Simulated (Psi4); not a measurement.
# B2PLYP/def2-SVP (density fitting for correlation) run of SiHCl2OF (SMILES O[Si](F)(Cl)Cl), part 2 of 2

Psi4 1.11. The steps go on from the part before.

### 3 The doublet cation, same level

Input file job.json:

```json
{
  "schema_name": "qcschema_input",
  "schema_version": 1,
  "molecule": {
    "schema_name": "qcschema_molecule",
    "schema_version": 2,
    "symbols": ["O", "Si", "F", "Cl", "Cl", "H"],
    "geometry": [-0.95941395, 0.85736874, 2.12121757, 0.41479488, 0.02532233, -0.46751824, 2.9918144, -1.37326397, 0.08390384, -1.74100468, -2.40543238, -2.49368259, 1.16785075, 3.18210982, -2.44625047, -1.79448393, -0.40723598, 3.11521352],
    "molecular_charge": 1,
    "molecular_multiplicity": 2,
    "fix_symmetry": "c1",
    "fix_com": true,
    "fix_orientation": true
  },
  "driver": "energy",
  "model": {
    "method": "b2plyp",
    "basis": "def2-SVP"
  },
  "keywords": {
    "reference": "uks",
    "puream": true,
    "e_convergence": 1e-09,
    "d_convergence": 1e-08,
    "scf_type": "pk",
    "dft_radial_points": 99,
    "dft_spherical_points": 590,
    "num_frozen_docc": 17,
    "maxiter": 100
  }
}
```

Run with:

```sh
$ psi4 --qcschema job.json -n 1 --memory 2200MB
```

stdout:

```text
Psi4 1.11 release

   => Loading Basis Set <=

    Name: DEF2-SVP
    Role: ORBITAL
    Keyword: BASIS

         ---------------------------------------------------------
                                   SCF
                              UKS Reference
                        1 Threads,   2098 MiB Core
         ---------------------------------------------------------

  ==> Geometry <==

    Molecular point group: c1
    Full point group: C1

    Geometry (in Bohr), charge = 1, multiplicity = 2:

       Center              X                  Y                   Z               Mass
    ------------   -----------------  -----------------  -----------------  -----------------
         O           -0.959413950000     0.857368740000     2.121217570000    15.994914619570
         SI           0.414794880000     0.025322330000    -0.467518240000    27.976926534650
         F            2.991814400000    -1.373263970000     0.083903840000    18.998403162730
         CL          -1.741004680000    -2.405432380000    -2.493682590000    34.968852682000
         CL           1.167850750000     3.182109820000    -2.446250470000    34.968852682000
         H           -1.794483930000    -0.407235980000     3.115213520000     1.007825032230

  Running in c1 symmetry.

  Rotational constants: A =      0.07923  B =      0.06327  C =      0.04936 [cm^-1]
  Rotational constants: A =   2375.22554  B =   1896.89898  C =   1479.76206 [MHz]
  Nuclear repulsion =  382.547113833674928

  Charge       = 1
  Multiplicity = 2
  Electrons    = 65
  Nalpha       = 33
  Nbeta        = 32

  ==> Algorithm <==

  SCF Algorithm Type is PK.
  DIIS enabled.
  MOM disabled.
  Fractional occupation disabled.
  Guess Type is SAD.
  Energy threshold   = 1.00e-09
  Density threshold  = 1.00e-08
  Integral threshold = 1.00e-12

  ==> Primary Basis <==

  Basis Set: DEF2-SVP
    Blend: DEF2-SVP
    Number of shells: 39
    Number of basis functions: 87
    Number of Cartesian functions: 92
    Spherical Harmonics?: true
    Max angular momentum: 2

  ==> DFT Potential <==

   => LibXC <=

    Version 7.1.2

   => Composite Functional: B2PLYP <=

    B2PLYP Double Hybrid Exchange-Correlation Functional

    Deriv               =              1
    GGA                 =           TRUE
    Meta                =          FALSE

    Exchange Hybrid     =           TRUE
    MP2 Hybrid          =           TRUE

   => Exchange Functionals <=

    0.4700     XC_GGA_X_B88

   => Exact (HF) Exchange <=

    0.5300               HF

   => Correlation Functionals <=

    0.7300     XC_GGA_C_LYP

   => MP2 Correlation <=

    0.2700       MP2

   => LibXC Density Thresholds  <==

    XC_GGA_C_LYP:  1.00E-14
    XC_GGA_X_B88:  1.00E-15

   => Molecular Quadrature <=

    Radial Scheme          =       TREUTLER
    Pruning Scheme         =           NONE
    Nuclear Scheme         =       TREUTLER

    Blocking Scheme        =         OCTREE
    BS radius alpha        =              1
    Pruning alpha          =              1
    Radial Points          =             99
    Spherical Points       =            590
    Total Points           =         329827
    Total Blocks           =           2428
    Max Points             =            256
    Max Functions          =             83
    Weights Tolerance      =       1.00E-15

  ==> Integral Setup <==

  Using in-core PK algorithm.
   Calculation information:
      Number of atoms:                   6
      Number of AO shells:              39
      Number of primitives:             83
      Number of atomic orbitals:        92
      Number of basis functions:        87

      Integral cutoff                 1.00e-12
      Number of threads:                 1

  Performing in-core PK
  Using 14657412 doubles for integral storage.
  We computed 248133 shell quartets total.
  Whereas there are 304590 unique shell quartets.

  ==> DiskJK: Disk-Based J/K Matrices <==

    J tasked:                  Yes
    K tasked:                  Yes
    wK tasked:                  No
    Memory [MiB]:              978
    Schwarz Cutoff:          1E-12

  Cached 100.0% of DFT collocation blocks in 0.581 [GiB].

  Minimum eigenvalue in the overlap matrix is 1.8401772582E-02.
  Reciprocal condition number of the overlap matrix is 4.6218088572E-03.
    Using symmetric orthogonalization.

  ==> Pre-Iterations <==

  SCF Guess: Superposition of Atomic Densities via on-the-fly atomic UHF (no occupation information).

   -------------------------
    Irrep   Nso     Nmo
   -------------------------
     A         87      87
   -------------------------
    Total      87      87
   -------------------------

  ==> Iterations <==

                        Total Energy        Delta E     RMS |[F,P]|

   @UKS iter SAD: -1384.14477504790466   -1.38414e+03   0.00000e+00
   @UKS iter   1: -1383.87311404514503    2.71661e-01   7.12956e-03 ADIIS/DIIS
   @UKS iter   2: -1383.47149613919055    4.01618e-01   1.26033e-02 ADIIS/DIIS
   @UKS iter   3: -1384.00161759182743   -5.30121e-01   2.52688e-03 ADIIS/DIIS
   @UKS iter   4: -1384.02228717775620   -2.06696e-02   9.73904e-04 ADIIS/DIIS
   @UKS iter   5: -1384.02568125190078   -3.39407e-03   4.01496e-04 ADIIS/DIIS
   @UKS iter   6: -1384.02629300997137   -6.11758e-04   1.43588e-04 ADIIS/DIIS
   @UKS iter   7: -1384.02642475942548   -1.31749e-04   6.18481e-05 DIIS
   @UKS iter   8: -1384.02645642138759   -3.16620e-05   2.82823e-05 DIIS
   @UKS iter   9: -1384.02646636304007   -9.94165e-06   1.66984e-05 DIIS
   @UKS iter  10: -1384.02647054369663   -4.18066e-06   6.22359e-06 DIIS
   @UKS iter  11: -1384.02647263395374   -2.09026e-06   4.75274e-06 DIIS
   @UKS iter  12: -1384.02647397198120   -1.33803e-06   3.82766e-06 DIIS
   @UKS iter  13: -1384.02647583228327   -1.86030e-06   2.79019e-06 DIIS
   @UKS iter  14: -1384.02647783675366   -2.00447e-06   2.17732e-06 DIIS
   @UKS iter  15: -1384.02647905271601   -1.21596e-06   2.05457e-06 DIIS
   @UKS iter  16: -1384.02647967746361   -6.24748e-07   1.78576e-06 DIIS
   @UKS iter  17: -1384.02647988544891   -2.07985e-07   1.35828e-06 DIIS
   @UKS iter  18: -1384.02648004052548   -1.55077e-07   1.11518e-06 DIIS
   @UKS iter  19: -1384.02648009428685   -5.37614e-08   3.65042e-07 DIIS
   @UKS iter  20: -1384.02648010164239   -7.35554e-09   2.46491e-07 DIIS
   @UKS iter  21: -1384.02648010316375   -1.52136e-09   9.73209e-08 DIIS
   @UKS iter  22: -1384.02648010395865   -7.94898e-10   7.24760e-08 DIIS
   @UKS iter  23: -1384.02648010436110   -4.02451e-10   5.50885e-08 DIIS
   @UKS iter  24: -1384.02648010471671   -3.55612e-10   4.22963e-08 DIIS
   @UKS iter  25: -1384.02648010504709   -3.30374e-10   2.68097e-08 DIIS
   @UKS iter  26: -1384.02648010517169   -1.24601e-10   1.47205e-08 DIIS
   @UKS iter  27: -1384.02648010519897   -2.72848e-11   8.96702e-09 DIIS
  Energy and wave function converged.

  ==> Post-Iterations <==

   Electrons on quadrature grid:
      Nalpha   =   32.9999997417 ; deviation = -2.583e-07
      Nbeta    =   31.9999996790 ; deviation = -3.210e-07
      Ntotal   =   64.9999994207 ; deviation = -5.793e-07

   @Spin Contamination Metric:   1.301687091E-02
   @S^2 Expected:                7.500000000E-01
   @S^2 Observed:                7.630168709E-01
   @S   Expected:                5.000000000E-01
   @S   Observed:                5.000000000E-01

    Orbital Energies [Eh]
    ---------------------

    Alpha Occupied:

       1A   -103.206014     2A   -103.196212     3A    -67.591283
       4A    -25.571623     5A    -19.964311     6A    -10.238766
       7A    -10.228971     8A     -7.889952     9A     -7.879829
      10A     -7.879281    11A     -7.875057    12A     -7.870280
      13A     -7.865600    14A     -5.991036    15A     -4.250814
      16A     -4.249476    17A     -4.248210    18A     -1.556765
      19A     -1.369793    20A     -1.265280    21A     -1.243940
      22A     -0.894377    23A     -0.826100    24A     -0.792526
      25A     -0.784027    26A     -0.745704    27A     -0.727349
      28A     -0.719409    29A     -0.701605    30A     -0.687077
      31A     -0.676270    32A     -0.658983    33A     -0.635901

    Alpha Virtual:

      34A     -0.152884    35A     -0.096849    36A     -0.083552
      37A     -0.060705    38A     -0.023133    39A      0.006776
      40A      0.134366    41A      0.222576    42A      0.237828
      43A      0.262115    44A      0.289544    45A      0.338896
      46A      0.421316    47A      0.434835    48A      0.497572
      49A      0.521280    50A      0.547011    51A      0.553873
      52A      0.562989    53A      0.567739    54A      0.580524
      55A      0.602195    56A      0.640788    57A      0.663860
      58A      0.736445    59A      0.771645    60A      0.784888
      61A      0.809622    62A      0.831313    63A      0.842066
      64A      0.849952    65A      0.948642    66A      0.973045
      67A      1.056212    68A      1.106572    69A      1.164991
      70A      1.203162    71A      1.247910    72A      1.318071
      73A      1.339066    74A      1.389465    75A      1.584567
      76A      1.665022    77A      2.148205    78A      2.618504
      79A      2.786636    80A      2.878350    81A      2.995946
      82A      3.015060    83A      3.099054    84A      3.111970
      85A      3.139513    86A      3.510219    87A      3.620288

    Beta Occupied:

       1A   -103.200747     2A   -103.191404     3A    -67.591570
       4A    -25.571503     5A    -19.963664     6A    -10.233753
       7A    -10.224398     8A     -7.877345     9A     -7.872227
      10A     -7.870042    11A     -7.868024    12A     -7.863020
      13A     -7.861103    14A     -5.991452    15A     -4.251240
      16A     -4.250106    17A     -4.248512    18A     -1.556473
      19A     -1.367971    20A     -1.229241    21A     -1.203327
      22A     -0.890057    23A     -0.823584    24A     -0.781608
      25A     -0.778279    26A     -0.742084    27A     -0.718480
      28A     -0.679469    29A     -0.673262    30A     -0.653142
      31A     -0.631919    32A     -0.617874

    Beta Virtual:

      33A     -0.483748    34A     -0.143689    35A     -0.092800
      36A     -0.080865    37A     -0.054602    38A     -0.019319
      39A      0.007847    40A      0.142848    41A      0.223321
      42A      0.239544    43A      0.261777    44A      0.295501
      45A      0.348649    46A      0.427502    47A      0.440758
      48A      0.504728    49A      0.530203    50A      0.582651
      51A      0.598414    52A      0.601134    53A      0.604728
      54A      0.606708    55A      0.608148    56A      0.669153
      57A      0.678038    58A      0.740761    59A      0.779465
      60A      0.811568    61A      0.820145    62A      0.841660
      63A      0.846887    64A      0.864054    65A      0.955102
      66A      0.976367    67A      1.058512    68A      1.108036
      69A      1.172657    70A      1.203614    71A      1.253725
      72A      1.320043    73A      1.341616    74A      1.390394
      75A      1.585077    76A      1.665274    77A      2.148737
      78A      2.619743    79A      2.788174    80A      2.879224
      81A      2.996374    82A      3.015472    83A      3.099472
      84A      3.112663    85A      3.139347    86A      3.510196
      87A      3.621078

    Final Occupation by Irrep:
              A
    DOCC [    32 ]
    SOCC [     1 ]
    NA   [    33 ]
    NB   [    32 ]

  @UKS Final Energy: -1384.02648010519897

   => Energetics <=

    Nuclear Repulsion Energy =            382.5471138336749277
    One-Electron Energy =               -2660.6448397977133027
    Two-Electron Energy =                 940.1817101788672062
    DFT Exchange-Correlation Energy =     -46.1104643200274396
    Empirical Dispersion Energy =           0.0000000000000000
    VV10 Nonlocal Energy =                  0.0000000000000000
    Total Energy =                      -1384.0264801051987433

  UHF NO Occupations:
  HONO-2 :   31  A 1.9994700
  HONO-1 :   32  A 1.9945990
  HONO-0 :   33  A 1.0000000
  LUNO+0 :   34  A 0.0054010
  LUNO+1 :   35  A 0.0005300
  LUNO+2 :   36  A 0.0004347
  LUNO+3 :   37  A 0.0000460

Computation Completed

Properties will be evaluated at   0.000000,   0.000000,   0.000000 [a0]

Properties computed using the SCF density matrix

 Multipole Moments:

 ------------------------------------------------------------------------------------
     Multipole            Electronic (a.u.)      Nuclear  (a.u.)        Total (a.u.)
 ------------------------------------------------------------------------------------

 L = 1.  Multiply by 2.5417464519 to convert [e a0] to [Debye]
 Dipole X            :        -14.1357224           13.5200456           -0.6156768
 Dipole Y            :         -7.5865147            7.6503673            0.0638526
 Dipole Z            :         68.2820671          -69.6840287           -1.4019616
 Magnitude           :                                                    1.5325245

 ------------------------------------------------------------------------------------

	total time  =         20 seconds =       0.33 minutes

   => Loading Basis Set <=

    Name: (DEF2-SVP AUX)
    Role: RIFIT
    Keyword: DF_BASIS_MP2

	 --------------------------------------------------------
	                          DF-MP2
	      2nd-Order Density-Fitted Moller-Plesset Theory
	              UMP2 Wavefunction,   1 Threads

	 --------------------------------------------------------

	 --------------------------------------------------------
	                 NBF =    87, NAUX =   296
	 --------------------------------------------------------
	   CLASS    FOCC     OCC    AOCC    AVIR     VIR    FVIR
	   ALPHA      17      33      16      54      54       0
	    BETA      17      32      15      55      55       0
	 --------------------------------------------------------

	-----------------------------------------------------------
	 ==================> DF-MP2 Energies <====================
	-----------------------------------------------------------
	 Reference Energy          =   -1384.0264801051989707 [Eh]
	 Singles Energy            =      -0.0000000000000000 [Eh]
	 Same-Spin Energy          =      -0.2445042380455613 [Eh]
	 Opposite-Spin Energy      =      -0.6370000714741308 [Eh]
	 Correlation Energy        =      -0.8815043095196922 [Eh]
	 Total Energy              =   -1384.9079844147186122 [Eh]
	-----------------------------------------------------------
	 ================> DF-SCS-MP2 Energies <==================
	-----------------------------------------------------------
	 SCS Same-Spin Scale       =       0.3333333333333333 [-]
	 SCS Opposite-Spin Scale   =       1.2000000000000000 [-]
	 SCS Same-Spin Energy      =      -0.0815014126818538 [Eh]
	 SCS Opposite-Spin Energy  =      -0.7644000857689570 [Eh]
	 SCS Correlation Energy    =      -0.8459014984508108 [Eh]
	 SCS Total Energy          =   -1384.8723816036497283 [Eh]
	-----------------------------------------------------------

    B2PLYP Energy Summary
    ---------------------
    DFT Reference Energy                  = -1384.0264801051989707
    Scaled MP2 Correlation                =    -0.2380061635703169
    @Final double-hybrid DFT total energy = -1384.2644862687693603

	total time  =          1 seconds =       0.02 minutes

    Psi4 run time: 0:00:20.83
```

The result, in JSON:

```text
{
 "driver": "energy",
 "model": {
  "method": "b2plyp",
  "basis": "def2-SVP"
 },
 "success": true,
 "return_result": -1384.2644862687694,
 "properties": {
  "calcinfo_nbasis": 87,
  "calcinfo_nmo": 87,
  "calcinfo_nalpha": 33,
  "calcinfo_nbeta": 32,
  "calcinfo_natom": 6,
  "nuclear_repulsion_energy": 382.5471138336749,
  "return_energy": -1384.2644862687694,
  "scf_one_electron_energy": -2660.6448397977133,
  "scf_two_electron_energy": 940.1817101788672,
  "scf_xc_energy": -46.11046432002744,
  "scf_dipole_moment": [-0.6156768227539118, 0.06385259692985645, -1.4019616186801755],
  "scf_total_energy": -1384.026480105199,
  "scf_iterations": 27
 }
}
```

It took 22 s on 1 thread of Intel Xeon 6975P-C (Granite Rapids), shared host; peak memory 0.93 GiB.

### 4 Summary of results

This closing draws on all 2 parts.

At B2PLYP/def2-SVP (density fitting for correlation), 17 core orbitals frozen:

```
                                                                quantity           value
                                          singlet SiHCl2OF: total energy  -1384.69978 Eh
                     singlet SiHCl2OF: HOMO energy (SCF part's orbitals)       -10.66 eV
                     singlet SiHCl2OF: LUMO energy (SCF part's orbitals)         1.93 eV
                   singlet SiHCl2OF: HOMO–LUMO gap (SCF part's orbitals)        12.59 eV
                                            doublet cation: total energy  -1384.26449 Eh
doublet cation: HOMO energy (SCF part's orbitals) (highest over α and β)       -16.81 eV
 doublet cation: LUMO energy (SCF part's orbitals) (lowest over α and β)       -13.16 eV
                                                    doublet cation: ⟨S²⟩           0.763
                      vertical ionisation energy (to the doublet cation)       11.845 eV
```

**Reading.** Removing an electron at fixed nuclei costs 11.84 eV (1143 kJ/mol). −ε(HOMO) before ionisation, 10.66 eV, is 1.19 eV below this ionisation energy. With no_com the log's rotational constants are taken about the origin, not the centre of mass, so they aren't the molecule's.
